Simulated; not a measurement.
# BeAg: the cost of one run

Program: an electronic-structure code. Level of theory: DFT r2SCAN, scalar-relativistic, plane waves, PAW. These are calculated values, not measurements.

1 further run of the same task is left out (set aside as unsound or not needed). Runs told in other sessions of the task aren't counted.

### Step 1. The system as given

The structure is cubic, space group Pm-3m (No. 221). The conventional cell has a = 2.812 Å, b = 2.812 Å, c = 2.812 Å, α = 90.00°, β = 90.00°, γ = 90.00°. Be (site symmetry m-3m) is surrounded by 8 Pd at 2.44 Å. Around Pd (site symmetry m-3m) lie 8 Be at 2.44 Å.

Structure file:

```cif
data_structure
_symmetry_space_group_name_H-M 'Pm-3m'
_symmetry_Int_Tables_number 221
_cell_length_a 2.8120
_cell_length_b 2.8120
_cell_length_c 2.8120
_cell_angle_alpha 90.000
_cell_angle_beta 90.000
_cell_angle_gamma 90.000
_cell_volume 22.24
loop_
_atom_site_label
_atom_site_type_symbol
_atom_site_symmetry_multiplicity
_atom_site_Wyckoff_symbol
_atom_site_fract_x
_atom_site_fract_y
_atom_site_fract_z
_atom_site_occupancy
Be1 Be 1 a 0.00000 0.00000 0.00000 1
Pd1 Pd 1 b 0.50000 0.50000 0.50000 1
```

It is the result of an earlier relaxation at this level (volume 11.12 Å³/atom; gap on the mesh: none (metal)).

### Step 2. The substitution Pd → Ag

BeAg starts from the relaxed positions of BePd, with all lengths scaled by 1.017, a guess from tabulated radii.

### Step 3. Probe: one point at the start (BeAg)

File input.yaml:

```yaml
crystal:
  lattice:
    - [2.859303407, 0.0, 0.0]
    - [0.0, 2.859303407, 0.0]
    - [0.0, 0.0, 2.859303407]
  atoms:
    - { symbol: Be, position: [0.0, 0.0, 0.0] }
    - { symbol: Ag, position: [0.5, 0.5, 0.5] }
basis:
  ecutwfc: 500
kpoints:
  mp_grid: { grid: [6, 6, 6] }
hamiltonian:
  xc: r2scan
scf:
  occupations: { method: gaussian, width: 0.1 }
output:
  forces: true
  stress: true
  eigenvalues: true
```

Started as:

```bash
dft run input.yaml --threads 1 --pin off --max-ram 2560MiB --backend cpu --events-out ev --progress --plain --runs-dir out
```

What time and memory should one allow on 1 thread of Arm Neoverse V1, shared host?

About 1.9 s, with a peak of 0.32 GiB.
